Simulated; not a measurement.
Task: energies of removing a hydrogen of C2H6B2O, SMILES CC1BOB1, with the Python package of the program (0.2.0). Give the script and its output. Level of theory (for the species named): r2SCAN, 6-31G* basis, multiplicity 1.

```xyz
11

C    -1.0636    0.2593    0.6022
C     0.3001   -0.2042    0.3104
B     1.1605    0.8502   -0.4530
O     1.2816   -0.1466   -1.5236
B     0.3744   -1.2090   -0.9117
H    -1.0775    1.1277    1.3510
H    -1.7060   -0.5227    0.9958
H    -1.5597    0.7183   -0.3354
H     0.8061   -0.5816    1.2632
H     2.0377    1.5506    0.0261
H    -0.4882   -1.8992   -1.3044
```

Script `bde_c2h6b2o.py`:
```python
"""Cost of removing each kind of hydrogen from C2H6B2O, fragments frozen."""

import dft as az


def total_energy(molecule, charge=0, unpaired=0):
    calc = molecule.calculation().basis(gaussian="6-31G*").functional("r2scan")
    if charge:
        calc = calc.charge(charge)
    if unpaired:
        calc = calc.spin("collinear", total=unpaired)
    return calc.run().report["free_energy_ev"]

GEOMETRY = """
C    -1.06360    0.25930    0.60220
C     0.30010   -0.20420    0.31040
B     1.16050    0.85020   -0.45300
O     1.28160   -0.14660   -1.52360
B     0.37440   -1.20900   -0.91170
H    -1.07750    1.12770    1.35100
H    -1.70600   -0.52270    0.99580
H    -1.55970    0.71830   -0.33540
H     0.80610   -0.58160    1.26320
H     2.03770    1.55060    0.02610
H    -0.48820   -1.89920   -1.30440
"""

def without(molecule, index):
    rest = az.Crystal.molecule()
    for i, site in enumerate(molecule.cartesian_sites):
        if i != index:
            rest = rest.atom(site.symbol, site.position_ang)
    return rest


def main() -> None:
    geometry = az.Crystal.molecule()
    for line in GEOMETRY.strip().splitlines():
        symbol, *xyz = line.split()
        geometry = geometry.atom(symbol, [float(v) for v in xyz])

    whole = total_energy(geometry, 0)
    hydrogen = total_energy(az.Crystal.molecule().atom("H", (0, 0, 0)), 0, 1)
    print(f"E(molecule) = {whole:.5f} eV, E(H) = {hydrogen:.5f} eV")
    for index in [7, 8, 10]:
        radical = total_energy(without(geometry, index), 0, 1)
        print(f"H{index}: homolysis {(radical + hydrogen - whole):.3f} eV")


if __name__ == "__main__":
    main()
```

```console
$ python bde_c2h6b2o.py
E(molecule) = -5566.76615 eV, E(H) = -13.55744 eV
H7: homolysis 4.586 eV
H8: homolysis 4.072 eV
H10: homolysis 4.191 eV
```

Reading the output:
- Total energies depend on the basis set; only differences at equal settings carry meaning.
- The geometry is a force-field or estimated start, not a minimum of this method, and the basis set is short of its limit. All parts are taken at fixed geometry, without zero-point energy.
- The whole script took 24 s on 1 thread of Arm Neoverse V2, with other jobs on the host, peak memory 0.24 GiB.

(Lines on the test bed's own set-up are left out of the output.)
